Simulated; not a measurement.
# AlRh2: a trial structure relaxed

Where does this trial cell of AlRh2 go when cell and atoms are let free?

Program: an electronic-structure code. Level of theory: DFT PBE, scalar-relativistic, plane waves, PAW. These are calculated values, not measurements.

## (1) The system as given

The structure is cubic, space group Fd-3m (No. 227). Conventional cell: a = 6.927 Å, b = 6.927 Å, c = 6.927 Å, α = 90.00°, β = 90.00°, γ = 90.00°. Al (site symmetry -43m) has 12 Rh at 2.87 Å and 4 Al at 3.00 Å as nearest neighbours. Rh (site symmetry -3m) is surrounded by 6 Rh at 2.45 Å.

Structure file:

```xyz
6
Lattice="0.0000 3.4635 3.4635 3.4635 0.0000 3.4635 3.4635 3.4635 0.0000" Properties=species:S:1:pos:R:3 pbc="T T T"
Al    5.1953    5.1953    5.1953
Al    3.4635    3.4635    3.4635
Rh    2.5977    0.8659    2.5977
Rh    2.5977    2.5977    0.8659
Rh    0.8659    2.5977    2.5977
Rh    0.8659    0.8659    0.8659
```

A structure generator made this guess: species swapped into a database cell of SmNi2 (Fd-3m, No. 227), with Al on the Sm sites and Rh on the Ni sites. Its size is a rough estimate.

## (2) Probe: one point on a coarse mesh

Input file input.yaml:

```yaml
crystal:
  lattice:
    - [0.0, 3.46354308, 3.46354308]
    - [3.46354308, 0.0, 3.46354308]
    - [3.46354308, 3.46354308, 0.0]
  atoms:
    - { symbol: Al, position: [0.75, 0.75, 0.75] }
    - { symbol: Al, position: [0.5, 0.5, 0.5] }
    - { symbol: Rh, position: [0.125, 0.625, 0.125] }
    - { symbol: Rh, position: [0.125, 0.125, 0.625] }
    - { symbol: Rh, position: [0.625, 0.125, 0.125] }
    - { symbol: Rh, position: [0.125, 0.125, 0.125] }
basis:
  ecutwfc: 420
kpoints:
  mp_grid: { grid: [4, 4, 4] }
hamiltonian:
  xc: pbe
scf:
  occupations: { method: gaussian, width: 0.1 }
  lower_state_search: "off"
output:
  forces: true
  stress: true
  eigenvalues: true
```

Launch:

```bash
> dft run input.yaml --threads 1 --pin off --max-ram 2560MiB --backend cpu --events-out ev --progress --plain --runs-dir out
```

Log (excerpt; [...] marks lines left out):

```text
[...]
SCF converged after 6 iterations
Free energy (F): -26686.018587 eV
[...]
E sigma→0 (E₀):  -26685.999664 eV
Entropy (-TS):   -0.037846 eV (-6.308 meV/atom)
Fermi energy:    18.483589 eV
[...]
--- Forces (eV/Å), atoms counted from 1 ---
  atom   1  Al    -0.00000000    -0.00000000    -0.00000000
  atom   2  Al    -0.00000000     0.00000000    -0.00000000
  atom   3  Rh     0.00000000     0.00000000    -0.00000000
  atom   4  Rh     0.00000000     0.00000000     0.00000000
  atom   5  Rh     0.00000000    -0.00000000     0.00000000
  atom   6  Rh     0.00000000    -0.00000000    -0.00000000
[...]
--- Stress (GPa, compression-positive) ---
       26.528354      -0.000000       0.000000
       -0.000000      26.528354       0.000000
       -0.000000      -0.000000      26.528354
  P = ⅓ Tr σ = 26.5284 GPa (265.284 kbar)
--- Band table (eV; the first three rows and the last of 8) ---
[...]
```

Run time: 2.1 s. Hardware: 1 thread of Arm Neoverse V1, shared host; peak memory 0.32 GiB.

From the probe: pressure 26.5 GPa, largest force 0.00 eV/Å, gap on this mesh none (metal). A cheap, loose relaxation comes first.

## (3) Coarse relaxation

Edit input.yaml of step 2 so:

```diff
@@ -25 +25,6 @@
   eigenvalues: true
+relax:
+  adjacent_minimum: "off"
+  f_tol: 0.04
+  max_steps: 70
+  cell: { stress_tol: 0.4 }
```

Launch:

```bash
> dft run input.yaml --threads 1 --pin off --max-ram 2560MiB --backend cpu --events-out ev --progress --plain --runs-dir out
```

Log:

```text
Warning: RAYON_NUM_THREADS=1 ignored (pool sized by the plan → 1); use --threads N
Engine: dft, aarch64-unknown-linux-gnu
Pseudopotentials: kind: paw
Pseudopotential: Al, paw, valence charge 3, recommended cutoff 420 eV (normal), Al.paw
Pseudopotential: Rh, paw, valence charge 17, recommended cutoff 420 eV (normal), Rh.paw
Functional definition: PBE
  parameter kappa = 0.804
  parameter beta = 0.06672455060314922
  exchange = pbe_x(kappa = kappa, mu = beta*pi^2/3)
  correlation = pbe_c(beta = beta)
Crystal: 6 atoms, lattice volume = 83.098 Å³
Basis set: ecut = 420 eV, 1639 PW (Γ), exchange–correlation on 72×72×72 points (8 copies of the dense FFT grid, shifted against one another)
Bands: 45, of which v1, the nominal top of the filled ones, is band 37 counted from 1 (36 counted from 0)
Symmetry: 48 space group operations
Space group: Fd-3m (ITA 227), of the structure as read, at distance tolerance 4.4e-5 Å
k-points: 8 of 64
Non-local potential: Al, projectors of the file, l = 0: 2, l = 1: 2, l = 2: 1
Non-local potential: Rh, projectors of the file, l = 0: 3, l = 1: 2, l = 2: 2, l = 3: 1
PAW form: soft (Blöchl's): semilocal exchange-correlation on the pseudo side does not see the compensation charge
PAW one-centre angular grid: Al, 110 points (default); XC on 64 Gauss nodes
PAW one-centre angular grid: Rh, 590 points (default); XC on 64 Gauss nodes
Initial density: superposition of atomic densities (neutral atoms: chi_scale 0, normalization atom), corrected by the library's trained network
Initial wavefunctions: pseudopotential atomic-orbital guess
Functional: x = pbe(κ = 0.804, μ = 0.2195149727645171), c = pbe(β = 0.06672455060314922)
SCF iter   1: F=—  HF=-26686.019378 eV  |F-HF|=—  |Δ(HF+E_count)|=         —  Δρ=7.35e-3  dr2=1.10e-2  ethr=1.77e-3  ⟨swp⟩=5.6  Hψ=1318  notcnv=0
preconditioner: auto → Kerker (q_TF=auto, 2.676 Å⁻¹)  [metal: Δε(μ)=0.108 eV  Ē_g=6.497 eV  σ=0.100 eV  W_gap=0.48  n_scr=26 (ndim 8)  ℏωp=26.4 eV  f_vac=0.000  D(μ)=7.24/eV (n_scr^D=88)]
SCF iter   2: F=—  HF=-26686.019017 eV  |F-HF|=—  |Δ(HF+E_count)|=   3.61e-4  Δρ=3.35e-3  dr2=2.54e-3  ethr=1.49e-5  ⟨swp⟩=2.0  Hψ=485  notcnv=0
SCF iter   3: F=—  HF=-26686.018632 eV  |F-HF|=—  |Δ(HF+E_count)|=   3.85e-4  Δρ=5.11e-4  dr2=1.60e-4  ethr=3.43e-6  ⟨swp⟩=2.4  Hψ=654  notcnv=0
SCF iter   4: F=—  HF=-26686.018629 eV  |F-HF|=—  |Δ(HF+E_count)|=   2.81e-6  Δρ=1.72e-4  dr2=2.38e-5  ethr=2.17e-7  ⟨swp⟩=1.2  Hψ=368  notcnv=0
SCF iter   5: F=—  HF=-26686.018587 eV  |F-HF|=—  |Δ(HF+E_count)|=   4.18e-5  Δρ=4.14e-5  dr2=1.26e-6  ethr=3.21e-8  ⟨swp⟩=2.6  Hψ=503  notcnv=0
SCF iter   6: F=-26686.018587 eV  HF=-26686.018587 eV  |F-HF|=3.41e-8  |Δ(HF+E_count)|=   4.03e-7  Δρ=8.53e-6  dr2=5.31e-8  ethr=1.35e-10  ⟨swp⟩=6.6  Hψ=1400  notcnv=0
SCF 1 converged in 6 iterations: F = -26686.018587 eV  dr2 = 5.31e-8
relax step   1: F+E_penalty+E_count = -26686.01858670 eV  Δ(F+E_penalty+E_count) = +0.000e0 eV  max|allowed force component| = 1.426e-17 eV/Å  Δτ_max = 0.0000 Å  P = +26.528 GPa  Ω = 83.098 Å³  (6 SCF iters, dr2 threshold 1.00e-7 eV, accepted)
Crystal: 6 atoms, lattice volume = 95.853 Å³
Basis set: ecut = 420 eV, 1893 PW (Γ), exchange–correlation on 72×72×72 points (8 copies of the dense FFT grid, shifted against one another)
Initial density: handed on by an earlier stage of this run
Initial wavefunctions: those handed on with the density
iter 1 solved again at ethr=4.32e-4 eV; its pass at ethr=3.10e-3 eV (dr2=3.20e-1 eV) is discarded
SCF iter   1: F=—  HF=-26686.742750 eV  |F-HF|=—  |Δ(HF+E_count)|=         —  Δρ=1.43e-2  dr2=3.23e-1  ethr=4.32e-4  ⟨swp⟩=1.0  Hψ=1762  notcnv=0
preconditioner: auto → Kerker (q_TF=auto, 2.613 Å⁻¹)  [metal: Δε(μ)=0.030 eV  Ē_g=5.532 eV  σ=0.100 eV  W_gap=0.17  n_scr=26 (ndim 8)  ℏωp=24.6 eV  f_vac=0.000  D(μ)=11.93/eV (n_scr^D=168)]
SCF iter   2: F=—  HF=-26686.705191 eV  |F-HF|=—  |Δ(HF+E_count)|=   3.76e-2  Δρ=7.04e-3  dr2=7.45e-2  ethr=4.32e-4  ⟨swp⟩=1.0  Hψ=360  notcnv=0
SCF iter   3: F=—  HF=-26686.696174 eV  |F-HF|=—  |Δ(HF+E_count)|=   9.02e-3  Δρ=1.28e-3  dr2=1.47e-3  ethr=1.01e-4  ⟨swp⟩=1.2  Hψ=368  notcnv=0
SCF iter   4: F=—  HF=-26686.696170 eV  |F-HF|=—  |Δ(HF+E_count)|=   4.27e-6  Δρ=2.60e-4  dr2=5.61e-5  ethr=1.98e-6  ⟨swp⟩=2.6  Hψ=520  notcnv=0
SCF iter   5: F=—  HF=-26686.696181 eV  |F-HF|=—  |Δ(HF+E_count)|=   1.07e-5  Δρ=7.38e-5  dr2=2.89e-6  ethr=7.58e-8  ⟨swp⟩=2.2  Hψ=557  notcnv=0
SCF iter   6: F=-26686.696180 eV  HF=-26686.696180 eV  |F-HF|=3.29e-7  |Δ(HF+E_count)|=   7.49e-7  Δρ=1.85e-5  dr2=4.98e-7  ethr=8.11e-10  ⟨swp⟩=5.8  Hψ=1403  notcnv=0
SCF 2 converged in 6 iterations: F = -26686.696180 eV  dr2 = 4.98e-7
relax step   2: F+E_penalty+E_count = -26686.69617986 eV  Δ(F+E_penalty+E_count) = -6.776e-1 eV  max|allowed force component| = 1.272e-17 eV/Å  Δτ_max = 0.0000 Å  P = -4.958 GPa  Ω = 95.853 Å³  energy of the carried Pulay correction = -1.041e-2 eV  (6 SCF iters, dr2 threshold 6.00e-7 eV, accepted)
Crystal: 6 atoms, lattice volume = 93.592 Å³
Basis set: ecut = 420 eV, 1837 PW (Γ), exchange–correlation on 72×72×72 points (8 copies of the dense FFT grid, shifted against one another)
iter 1 solved again at ethr=1.92e-5 eV; its pass at ethr=3.10e-3 eV (dr2=1.42e-2 eV) is discarded
SCF iter   1: F=—  HF=-26686.743164 eV  |F-HF|=—  |Δ(HF+E_count)|=         —  Δρ=2.92e-3  dr2=1.25e-2  ethr=1.92e-5  ⟨swp⟩=1.0  Hψ=1508  notcnv=0
preconditioner: auto → Kerker (q_TF=auto, 2.624 Å⁻¹)  [metal: Δε(μ)=0.042 eV  Ē_g=5.653 eV  σ=0.100 eV  W_gap=0.23  n_scr=26 (ndim 8)  ℏωp=24.9 eV  f_vac=0.000  D(μ)=10.86/eV (n_scr^D=168)]
SCF iter   2: F=—  HF=-26686.741557 eV  |F-HF|=—  |Δ(HF+E_count)|=   1.61e-3  Δρ=1.33e-3  dr2=2.41e-3  ethr=1.69e-5  ⟨swp⟩=1.0  Hψ=360  notcnv=0
SCF iter   3: F=—  HF=-26686.741264 eV  |F-HF|=—  |Δ(HF+E_count)|=   2.93e-4  Δρ=2.88e-4  dr2=4.35e-5  ethr=3.25e-6  ⟨swp⟩=2.0  Hψ=402  notcnv=0
SCF iter   4: F=—  HF=-26686.741268 eV  |F-HF|=—  |Δ(HF+E_count)|=   3.93e-6  Δρ=5.99e-5  dr2=3.81e-6  ethr=5.87e-8  ⟨swp⟩=2.5  Hψ=617  notcnv=0
iter 5 did not close the SCF: its close was put off for the readings that it lacked (scf_convergence_deferred on its scf_iter line)
SCF iter   5: F=-26686.741267 eV  HF=-26686.741267 eV  |F-HF|=2.93e-7  |Δ(HF+E_count)|=   5.50e-7  Δρ=1.66e-5  dr2=3.82e-7  ethr=5.15e-9  ⟨swp⟩=2.4  Hψ=526  notcnv=0
SCF iter   6: F=-26686.741267 eV  HF=-26686.741267 eV  |F-HF|=2.15e-8  |Δ(HF+E_count)|=   6.55e-8  Δρ=4.11e-6  dr2=2.63e-8  ethr=5.16e-10  ⟨swp⟩=2.0  Hψ=1063  notcnv=0
SCF 3 converged in 6 iterations: F = -26686.741267 eV  dr2 = 2.63e-8
relax step   3: F+E_penalty+E_count = -26686.74126734 eV  Δ(F+E_penalty+E_count) = -4.509e-2 eV  max|allowed force component| = 6.939e-18 eV/Å  Δτ_max = 0.0000 Å  P = -1.095 GPa  Ω = 93.592 Å³  energy of the carried Pulay correction = -8.674e-3 eV  (6 SCF iters, dr2 threshold 6.00e-7 eV, accepted)
Crystal: 6 atoms, lattice volume = 92.971 Å³
iter 1 solved again at ethr=1.18e-6 eV; its pass at ethr=3.10e-3 eV (dr2=8.73e-4 eV) is discarded
SCF iter   1: F=—  HF=-26686.743893 eV  |F-HF|=—  |Δ(HF+E_count)|=         —  Δρ=7.71e-4  dr2=8.69e-4  ethr=1.18e-6  ⟨swp⟩=2.2  Hψ=1490  notcnv=0
preconditioner: auto → Kerker (q_TF=auto, 2.626 Å⁻¹)  [metal: Δε(μ)=0.032 eV  Ē_g=5.702 eV  σ=0.100 eV  W_gap=0.18  n_scr=26 (ndim 8)  ℏωp=25.0 eV  f_vac=0.000  D(μ)=10.86/eV (n_scr^D=168)]
SCF iter   2: F=—  HF=-26686.743784 eV  |F-HF|=—  |Δ(HF+E_count)|=   1.09e-4  Δρ=3.57e-4  dr2=1.70e-4  ethr=1.17e-6  ⟨swp⟩=1.0  Hψ=360  notcnv=0
SCF iter   3: F=—  HF=-26686.743760 eV  |F-HF|=—  |Δ(HF+E_count)|=   2.38e-5  Δρ=7.52e-5  dr2=3.75e-6  ethr=2.29e-7  ⟨swp⟩=1.8  Hψ=398  notcnv=0
iter 4 did not close the SCF: its close was put off for the readings that it lacked (scf_convergence_deferred on its scf_iter line)
SCF iter   4: F=-26686.743760 eV  HF=-26686.743760 eV  |F-HF|=4.29e-8  |Δ(HF+E_count)|=   5.38e-8  Δρ=1.29e-5  dr2=1.46e-7  ethr=5.07e-9  ⟨swp⟩=2.5  Hψ=525  notcnv=0
iter 5 did not close the SCF: its close was put off for the readings that it lacked (scf_convergence_deferred on its scf_iter line)
SCF iter   5: F=-26686.743760 eV  HF=-26686.743760 eV  |F-HF|=3.91e-9  |Δ(HF+E_count)|=   2.42e-8  Δρ=2.94e-6  dr2=7.08e-9  ethr=1.98e-10  ⟨swp⟩=2.4  Hψ=575  notcnv=0
SCF iter   6: F=-26686.743760 eV  HF=-26686.743760 eV  |F-HF|=1.17e-9  |Δ(HF+E_count)|=   2.70e-9  Δρ=1.08e-6  dr2=1.52e-9  ethr=9.57e-12  ⟨swp⟩=1.4  Hψ=968  notcnv=0
SCF 4 converged in 6 iterations: F = -26686.743760 eV  dr2 = 1.52e-9
relax step   4: F+E_penalty+E_count = -26686.74375979 eV  Δ(F+E_penalty+E_count) = -2.492e-3 eV  max|allowed force component| = 7.324e-18 eV/Å  Δτ_max = 0.0000 Å  P = +0.068 GPa  Ω = 92.971 Å³  energy of the carried Pulay correction = -8.189e-3 eV  (6 SCF iters, dr2 threshold 6.00e-7 eV, accepted)
Initial wavefunctions: pseudopotential atomic-orbital guess (no wavefunctions were taken with the density)
iter 1 solved again at ethr=1.73e-7 eV; its pass at ethr=3.10e-3 eV (dr2=1.28e-4 eV) is discarded
SCF iter   1: F=—  HF=-26686.749094 eV  |F-HF|=—  |Δ(HF+E_count)|=         —  Δρ=1.21e-3  dr2=3.75e-5  ethr=1.73e-7  ⟨swp⟩=3.0  Hψ=2123  notcnv=0
preconditioner: auto → Kerker (q_TF=auto, 2.626 Å⁻¹)  [metal: Δε(μ)=0.027 eV  Ē_g=5.703 eV  σ=0.100 eV  W_gap=0.15  n_scr=26 (ndim 8)  ℏωp=25.0 eV  f_vac=0.000  D(μ)=10.91/eV (n_scr^D=168)]
SCF iter   2: F=—  HF=-26686.751179 eV  |F-HF|=—  |Δ(HF+E_count)|=   2.09e-3  Δρ=6.13e-4  dr2=9.00e-6  ethr=5.07e-8  ⟨swp⟩=1.0  Hψ=360  notcnv=0
SCF iter   3: F=—  HF=-26686.751900 eV  |F-HF|=—  |Δ(HF+E_count)|=   7.20e-4  Δρ=2.12e-5  dr2=5.53e-8  ethr=1.22e-8  ⟨swp⟩=2.1  Hψ=485  notcnv=0
SCF iter   4: F=—  HF=-26686.751901 eV  |F-HF|=—  |Δ(HF+E_count)|=   1.17e-6  Δρ=2.08e-6  dr2=7.07e-9  ethr=7.47e-11  ⟨swp⟩=1.6  Hψ=509  notcnv=0
iter 5 did not close the SCF: its close was put off for the readings that it lacked (scf_convergence_deferred on its scf_iter line)
SCF iter   5: F=-26686.751901 eV  HF=-26686.751901 eV  |F-HF|=7.53e-10  |Δ(HF+E_count)|=  5.71e-10  Δρ=6.46e-7  dr2=1.01e-9  ethr=9.55e-12  ⟨swp⟩=1.2  Hψ=372  notcnv=0
SCF iter   6: F=-26686.751901 eV  HF=-26686.751901 eV  |F-HF|=0.00e0  |Δ(HF+E_count)|=  2.58e-10  Δρ=2.09e-7  dr2=1.52e-11  ethr=1.36e-12  ⟨swp⟩=2.0  Hψ=1064  notcnv=0
SCF 5 converged in 6 iterations: F = -26686.751901 eV  dr2 = 1.52e-11
relax step   5: F+E_penalty+E_count = -26686.75190100 eV  Δ(F+E_penalty+E_count) = -8.141e-3 eV  max|allowed force component| = 1.246e-17 eV/Å  Δτ_max = 0.0000 Å  P = +0.092 GPa  Ω = 92.971 Å³  stress off target by 9.23e-2 GPa  SCF on the basis re-selected at this cell (its energy is not comparable with the rows above)  (6 SCF iters)
basis re-selected at this cell: Δ(F+E_penalty+E_count) = -8.141e-3 eV, ΔP = +0.025 GPa vs the last step (what re-selecting the basis moved, of the pressure what is left beyond the Pulay correction that the steps carried, after the strain that the cell walked since its last selection, with what the two solves' SCF thresholds leave and, on support functions, any second-order correction that the steps lacked; it is no measure of the basis error at this ecutwfc). This SCF's stress stands 9.23e-2 GPa from its target on what of the cell is left free (relax.cell.stress_tol is 4.00e-1 GPa) and its largest allowed force component is 1.25e-17 eV/Å (relax.f_tol is 4.00e-2 eV/Å): within both
SCF converged after 6 iterations
Free energy (F): -26686.751901 eV
Harris-Foulkes:  -26686.751901 eV  (|F-HF|=0.00e0)
Internal energy: -26686.697344 eV  (E = F + TS)
E sigma→0 (E₀):  -26686.724623 eV
Entropy (-TS):   -0.054557 eV (-9.093 meV/atom)
Fermi energy:    15.960047 eV
--- Per-component energies (eV) ---
  E_band       = -698.754188
  E_kinetic    = 2343.731459
  E_local      = -10009.963780  (includes V_loc(G=0)·N_el)
  E_nonlocal   = 1440.964275
  E_hartree    = 3896.861919
  E_xc         = -966.852901
  E_vxc        = -1172.111560  (∫ρ·V_xc dr)
  E_paw        = -15284.059501  (= ΣΔE_a)
  E_vpaw       = -1095.101889  (= ΣTr[D̂ρ^β])
  E_aug_tail   = 0.003586  (compensation charges beyond the density's cutoff)
  E_ewald      = -8107.382399
  E_smearing   = -0.054557  (= −TS)
  E_closure    = -0.000000  (closes the sum)
  Σ components = -26686.751901   (vs F -26686.751901, Δ=0.00e0)
--- Forces (eV/Å), atoms counted from 1 ---
  atom   1  Al     0.00000000    -0.00000000     0.00000000
  atom   2  Al    -0.00000000    -0.00000000    -0.00000000
  atom   3  Rh    -0.00000000     0.00000000     0.00000000
  atom   4  Rh    -0.00000000     0.00000000    -0.00000000
  atom   5  Rh    -0.00000000     0.00000000     0.00000000
  atom   6  Rh    -0.00000000     0.00000000    -0.00000000
  max |Σ_I F_I| component: 4.63e-18 eV/Å
--- Stress (GPa, compression-positive) ---
        0.092288       0.000000       0.000000
        0.000000       0.092288       0.000000
        0.000000       0.000000       0.092288
  P = ⅓ Tr σ = 0.0923 GPa (0.923 kbar)
--- Band table (eV; the first three rows and the last of 8) ---
  k-point 0: bands = ["-62.6934", "-62.5397", "-62.5397", "-62.5397", "-31.4183", "-30.7800", "-30.7800", "-30.7800", "-30.5449", "-30.5449", "-30.2115", "-30.2115", "-30.2115", "-30.1749", "-30.1749", "-30.1749", "6.8525", "8.7979", "10.4840", "10.4840", "10.4840", "11.1749", "11.1749", "11.1749", "11.6616", "11.6616", "15.1270", "15.1861", "15.1861", "15.1861", "15.2159", "15.2159", "15.2159", "15.3685", "15.3685", "15.9127", "15.9127", "15.9127", "17.6333", "17.6333", "17.6333", "19.3389", "19.3389", "19.5035", "19.5035"]
  k-point 1: bands = ["-62.6774", "-62.5559", "-62.5397", "-62.5397", "-31.3268", "-30.7654", "-30.7420", "-30.7420", "-30.5184", "-30.5184", "-30.3284", "-30.2582", "-30.2582", "-30.1963", "-30.1963", "-30.1749", "7.4399", "9.2246", "10.3014", "10.8611", "10.8611", "10.8694", "11.4851", "11.4851", "11.9630", "11.9630", "13.5613", "14.0369", "14.0369", "14.6325", "14.7835", "14.7835", "15.1409", "15.2459", "15.2459", "15.9752", "15.9752", "16.3208", "17.0350", "17.0350", "17.6330", "18.7186", "18.9939", "18.9939", "20.0421"]
  k-point 2: bands = ["-62.6552", "-62.5784", "-62.5397", "-62.5397", "-31.2164", "-30.7218", "-30.7050", "-30.7050", "-30.4932", "-30.4153", "-30.4153", "-30.3989", "-30.3989", "-30.1992", "-30.1992", "-30.1748", "8.7770", "9.1470", "9.6843", "10.9656", "11.2744", "11.2744", "12.2485", "12.2485", "12.3351", "12.3351", "12.9571", "13.0358", "13.2557", "13.2557", "13.7335", "13.7335", "15.0965", "15.1131", "15.1131", "15.3975", "15.3975", "16.7789", "16.7789", "17.4600", "17.6327", "17.7297", "20.0646", "20.0646", "21.3084"]
  k-point 7: bands = ["-62.6169", "-62.6169", "-62.5397", "-62.5397", "-30.9904", "-30.9904", "-30.6078", "-30.6078", "-30.4813", "-30.4813", "-30.4200", "-30.4200", "-30.2716", "-30.2716", "-30.2563", "-30.2563", "9.5485", "9.5485", "10.7852", "10.7852", "11.5169", "11.5169", "11.7165", "11.7165", "12.1359", "12.1359", "12.8479", "12.8479", "13.0361", "13.0361", "13.9144", "13.9144", "14.1985", "14.1985", "14.9587", "14.9587", "15.9328", "15.9328", "16.0915", "16.0915", "18.6838", "18.6838", "19.8105", "19.8105", "23.0883"]
--- Relaxed structure (4 steps of the walk, 4 accepted, 1 SCFs on fresh bases) ---
  F+E_penalty+E_count = -26686.75190100 eV   max|allowed force component| = 1.246e-17 eV/Å   (the final SCF, on the basis selected at the relaxed cell)
  cell:  # Å, volume = 92.9708 Å³
    - [9.426438260856841e-34, 3.595606884658928, 3.595606884658928]
    - [3.595606884658928, -1.4012273090462873e-33, 3.595606884658928]
    - [3.595606884658928, 3.595606884658928, 4.585834829606031e-34]
  atoms:
    - { symbol: Al, position: [0.75, 0.75, 0.75] }
    - { symbol: Al, position: [0.5000000000000001, 0.5000000000000001, 0.5000000000000001] }
    - { symbol: Rh, position: [0.12500000000000006, 0.625, 0.12500000000000006] }
    - { symbol: Rh, position: [0.12500000000000003, 0.12500000000000003, 0.6250000000000001] }
    - { symbol: Rh, position: [0.625, 0.12500000000000006, 0.12500000000000006] }
    - { symbol: Rh, position: [0.12500000000000003, 0.12500000000000003, 0.12500000000000003] }
```

Wall time 11 s (1 thread of Arm Neoverse V1, shared host); peak memory 0.35 GiB.

The steps of the relaxation:

| step | energy from step 1 (eV/cell) | largest force component (eV/Å) | pressure (GPa) | volume (Å³) |
| --- | --- | --- | --- | --- |
| 1 | 0.0000 | 0.0000 | 26.53 | 83.10 |
| 2 | -0.6776 | 0.0000 | -4.96 | 95.85 |
| 3 | -0.7227 | 0.0000 | -1.09 | 93.59 |
| 4 | -0.7252 | 0.0000 | 0.07 | 92.97 |
| 5 | -0.7333 | 0.0000 | 0.09 | 92.97 |

Step 1 is the start. Step 5 repeats the geometry before it on a plane-wave basis chosen anew for that cell, so its energy need not be comparable with the rows above.

Lengths and angles in the start's conventional setting:

|  | before | after | change |
| --- | --- | --- | --- |
| a (Å) | 6.927 | 7.191 | +3.8 % |
| b (Å) | 6.927 | 7.191 | +3.8 % |
| c (Å) | 6.927 | 7.191 | +3.8 % |
| volume (Å³/atom) | 13.85 | 15.50 | +11.9 % |
| shortest distance (Å) | 2.449 | 2.542 | +3.8 % |
| space group (0.01 Å) | Fd-3m | Fd-3m | same |

The run keeps the 48 symmetry operations of the start, so it could not have lowered the symmetry.

[end of part 1 of 2]
